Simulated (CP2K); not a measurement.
# AM1 run of C2H5AlF (SMILES [CH2][Al]([CH3])[F])

Aim: the energy change on altering one bond length of C2H5AlF at AM1, from 2 runs. 

Program for the calculation: CP2K 2026.2.

3 further runs of the same task are left out: 2 that didn't finish, 1 set aside as unsound or not needed.

## Step 1: The molecule

The species is C2H5AlF (9 atoms), meant as a doublet with charge 0. SMILES: `[CH2][Al]([CH3])[F]`. Geometry: relaxed at PBE0-D4/def2-TZVP. This is one conformer, not always the lowest.

Bond lengths: C1–Al2 1.918 Å, Al2–C3 1.939 Å, Al2–F4 1.657 Å, C1–H5 1.088 Å, C1–H6 1.089 Å, C3–H7 1.094 Å, C3–H8 1.094 Å, C3–H9 1.093 Å. Some angles: C1–Al2–C3 125.9°, C1–Al2–F4 116.2°, C3–Al2–F4 117.9°, Al2–C1–H5 124.0°, Al2–C1–H6 123.9°, Al2–C3–H7 111.0°, Al2–C3–H8 110.9°, Al2–C3–H9 112.4°, H5–C1–H6 112.2°, H7–C3–H8 106.5°.

## Step 2: The energy at AM1

The input, molecule.xyz:

```xyz
9

C     -0.686400     1.587500    -0.820000
Al    -0.112800    -0.228700    -0.596500
C      0.607100    -1.002300     1.029300
F     -0.253200    -1.209400    -1.924700
H     -1.086800     1.989200    -1.748800
H     -0.649000     2.336800    -0.031000
H     -0.009300    -1.839800     1.370600
H      1.611200    -1.403400     0.860100
H      0.667900    -0.276300     1.843700
```

The input, job.inp:

```
&GLOBAL
  PROJECT job
  RUN_TYPE ENERGY
  PRINT_LEVEL MEDIUM
&END GLOBAL

&FORCE_EVAL
  METHOD QS
  &DFT
    MULTIPLICITY 2
    LSD T
    &QS
      METHOD AM1
      EPS_DEFAULT 1.0E-10
      &SE
        &COULOMB
          CUTOFF [angstrom] 50
          RC_RANGE [angstrom] 0
        &END COULOMB
        &EXCHANGE
          CUTOFF [angstrom] 50
          RC_RANGE [angstrom] 0
        &END EXCHANGE
      &END SE
    &END QS
    &POISSON
      PERIODIC NONE
      POISSON_SOLVER ANALYTIC
    &END POISSON
    &SCF
      SCF_GUESS ATOMIC
      EPS_SCF 1.0E-07
      MAX_SCF 100
      &DIAGONALIZATION
        ALGORITHM STANDARD
      &END DIAGONALIZATION
      &MIXING
        METHOD DIRECT_P_MIXING
        ALPHA 0.4
      &END MIXING
    &END SCF
    &PRINT
      &MOMENTS
        PERIODIC F
        REFERENCE COM
        MAX_MOMENT 1
      &END MOMENTS
      &MO ON
        ENERGIES T
        OCCUPATION_NUMBERS T
        NDIGITS 6
        &EACH
          QS_SCF 0
        &END EACH
        ADD_LAST NUMERIC
      &END MO
      &HIRSHFELD OFF
      &END HIRSHFELD
    &END PRINT
  &END DFT
  &SUBSYS
    &CELL
      ABC 10.7 12.2 11.8
      PERIODIC NONE
    &END CELL
    &TOPOLOGY
      COORD_FILE_NAME molecule.xyz
      COORD_FILE_FORMAT XYZ
      &CENTER_COORDINATES
      &END CENTER_COORDINATES
    &END TOPOLOGY
  &END SUBSYS
&END FORCE_EVAL
```

Started as:

```bash
OMP_NUM_THREADS=1 cp2k.psmp -i job.inp -o job.out
```

The program printed:

```text
CP2K| version string:                                       CP2K version 2026.2
[...]
 GLOBAL| Method name                                                        CP2K
[...]
 GLOBAL| Run type                                                         ENERGY
[...]
                             - Atoms:                                          9
[...]
                             - Spherical basis functions:                     21
[...]
 Number of electrons:                                                         12
[...]
     1 P_Mix/Diag. 0.40E+00    0.0     0.41813834       -26.2717079804 -2.63E+01
[...]
    22 DIIS/Diag.  0.56E-07    0.0     0.00000003       -31.6234235012 -1.56E-13
  *** SCF run converged in    22 steps ***
  Core-core repulsion energy [eV]:                           1136.69911455314514
  Core Hamiltonian energy [eV]:                             -1398.08963678655073
  Two-electron integral energy [eV]:                        -1198.25318703186281
  Electronic energy [eV]:                                   -1997.21623030248247
  Total energy [eV]:                                         -860.51711574933699
  Atomic reference energy [eV]:                               857.70904551010335
  Heat of formation [kcal/mol]:                               -64.75564319775714
[...]
 SE_DIPOLE| Moment [Debye]         -0.16211209      -0.72559547      -1.17252863
 SE_DIPOLE| Derivative [a.u.]       0.00000000       0.00000000       0.00000000
 ENERGY| Total FORCE_EVAL ( QS ) energy [hartree]            -31.623423501190459
[...]
```

Run time: 0.3 s. Hardware: 1 thread of Arm Neoverse V1, shared host.

## Step 3: The distorted shape

The input, molecule.xyz:

```xyz
9

C     -0.665343     1.734585    -0.620796
Al    -0.091743    -0.081615    -0.397296
C      0.628157    -0.855215     1.228504
F     -0.253200    -1.209400    -1.924700
H     -1.065743     2.136285    -1.549596
H     -0.627943     2.483885     0.168204
H      0.011757    -1.692715     1.569804
H      1.632257    -1.256315     1.059304
H      0.688957    -0.129215     2.042904
```

The input, molecule.inp:

```
&FORCE_EVAL
   METHOD Quickstep
   &DFT
      MULTIPLICITY 2
      LSD T
      &QS
         METHOD AM1
         EPS_DEFAULT 1.0E-10
         &SE
            &COULOMB
               CUTOFF [angstrom] 50
               RC_RANGE [angstrom] 0
            &END COULOMB
            &EXCHANGE
               CUTOFF [angstrom] 50
               RC_RANGE [angstrom] 0
            &END EXCHANGE
         &END SE
      &END QS
      ! no periodic images
      &POISSON
         PERIODIC NONE
         POISSON_SOLVER ANALYTIC
      &END POISSON
      &SCF
         SCF_GUESS ATOMIC
         EPS_SCF 1.0E-07
         MAX_SCF 100
         &DIAGONALIZATION
            ALGORITHM STANDARD
         &END DIAGONALIZATION
         &MIXING
            METHOD DIRECT_P_MIXING
            ALPHA 0.4
         &END MIXING
      &END SCF
      &PRINT
         &MOMENTS
            PERIODIC F
            REFERENCE COM
            MAX_MOMENT 1
         &END MOMENTS
         &MO ON
            ENERGIES T
            OCCUPATION_NUMBERS T
            NDIGITS 6
            &EACH
               QS_SCF 0
            &END EACH
            ADD_LAST NUMERIC
         &END MO
         &HIRSHFELD OFF
         &END HIRSHFELD
      &END PRINT
   &END DFT
   ! atoms, cell and kinds
   &SUBSYS
      ! vacuum box
      &CELL
         ABC 10.7 12.2 12
         PERIODIC NONE
      &END CELL
      &TOPOLOGY
         COORD_FILE_NAME molecule.xyz
         COORD_FILE_FORMAT XYZ
         &CENTER_COORDINATES
         &END CENTER_COORDINATES
      &END TOPOLOGY
   &END SUBSYS
&END FORCE_EVAL
&GLOBAL
   PROJECT molecule
   RUN_TYPE ENERGY
   PRINT_LEVEL MEDIUM
&END GLOBAL
```

Started as:

```bash
OMP_NUM_THREADS=1 cp2k.psmp -i molecule.inp -o molecule.out
```

The program printed:

```text
CP2K| version string:                                       CP2K version 2026.2
[...]
 GLOBAL| Method name                                                        CP2K
[...]
 GLOBAL| Run type                                                         ENERGY
[...]
                             - Atoms:                                          9
[...]
                             - Spherical basis functions:                     21
[...]
 Number of electrons:                                                         12
[...]
     1 P_Mix/Diag. 0.40E+00    0.0     0.41844815       -26.3429264637 -2.63E+01
[...]
    24 DIIS/Diag.  0.67E-07    0.0     0.00000009       -31.5596689529 -2.13E-13
  *** SCF run converged in    24 steps ***
  Core-core repulsion energy [eV]:                           1101.53078223336092
  Core Hamiltonian energy [eV]:                             -1396.94083330531362
  Two-electron integral energy [eV]:                        -1126.74443038375421
  Electronic energy [eV]:                                   -1960.31304849719072
  Total energy [eV]:                                         -858.78226626382980
  Atomic reference energy [eV]:                               857.70904551010335
  Heat of formation [kcal/mol]:                               -24.74906048635821
[...]
 SE_DIPOLE| Moment [Debye]         -0.24271856      -1.36965219      -2.00762630
 SE_DIPOLE| Derivative [a.u.]       0.00000000       0.00000000       0.00000000
 ENERGY| Total FORCE_EVAL ( QS ) energy [hartree]            -31.559668952922998
[...]
```

Wall time 0.3 s (1 thread of Arm Neoverse V1, shared host).

## Step 4: Results

Level: AM1.

```
                                                          quantity           value
                                         first shape: total energy    -31.62342 Eh
                                        first shape: dipole moment          1.39 D
                   first shape: HOMO energy (highest over α and β)        -9.91 eV
                                    first shape: heat of formation  -64.8 kcal/mol
                                     distorted shape: total energy    -31.55967 Eh
                                    distorted shape: dipole moment          2.44 D
               distorted shape: HOMO energy (highest over α and β)       -10.09 eV
                                distorted shape: heat of formation  -24.7 kcal/mol
energy change with the Al2–F4 bond stretched from 1.657 to 1.906 Å        1.735 eV
```

In words: With the Al2–F4 bond stretched from 1.657 to 1.906 Å the energy rises by 1.73 eV (40 kcal/mol). The first shape isn't relaxed at this level, so the change isn't measured from a minimum.
